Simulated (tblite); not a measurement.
# C7H14GeO: the cost of one run

Programs: tblite 0.8.0 and PySCF 2.14.0, with density-fitted response routines of our own. Each step states its level of theory. These are calculated values for one molecule in the gas phase, unless marked as measured. Atoms are numbered from 0 throughout.

## (1) Starting geometry

23 atoms, charge 0, multiplicity 1; geometry from: force field or distance geometry start.

Bonds of the start (Å): C0–C1 1.50, C1–C2 1.53, C2–C3 1.47, C3–C4 1.27, C4–C5 1.48, C5–O6 1.38, O6–C7 1.42, C5–Ge8 1.97, Ge8–C2 1.95, C0–H9 1.14, C0–H10 1.11, C0–H11 1.12, C1–H12 1.11, C1–H13 1.10, C2–H14 1.10, C3–H15 1.14, C4–H16 1.14, C5–H17 1.10, C7–H18 1.09, C7–H19 1.11, C7–H20 1.11, Ge8–H21 1.53, Ge8–H22 1.52.

## (2) Relaxing the molecule with GFN2-xTB

What the job is given:

```
{"job": {"kind": "relax", "xc": "GFN2-xTB", "basis": "xTB"}, "charge": 0, "multiplicity": 1}
C     -3.215700    -0.658300    -0.100600
C     -2.405100     0.601900    -0.172400
C     -1.015800     0.320700     0.407200
C     -0.148100     1.512500     0.372000
C      1.091100     1.410000     0.119600
C      1.675500     0.088200    -0.189700
O      2.174600    -0.452700     0.976400
C      3.516500    -0.802400     0.690000
Ge     0.032100    -0.815600    -0.780400
H     -4.259800    -0.386400     0.257200
H     -2.756400    -1.438700     0.536000
H     -3.325000    -1.108900    -1.117400
H     -2.238800     0.868700    -1.232900
H     -2.893600     1.452300     0.324100
H     -1.119200    -0.121300     1.414000
H     -0.622100     2.517100     0.625400
H      1.773800     2.317000     0.096300
H      2.422600     0.097300    -0.994800
H      4.037500    -1.254500     1.534500
H      3.483700    -1.456400    -0.210300
H      4.032800     0.123900     0.352500
H     -0.242800    -0.507300    -2.253200
H     -0.002600    -2.280000    -0.370500
```

Launch:

```
$ OMP_NUM_THREADS=1 python probes_run.py task.json out
```

This one command runs all jobs of the session in turn.

Q: Estimate the wall time and peak memory of this first job on 1 thread of Arm Neoverse V2, shared host.

About 1.5 s, with a peak of 0.18 GiB.
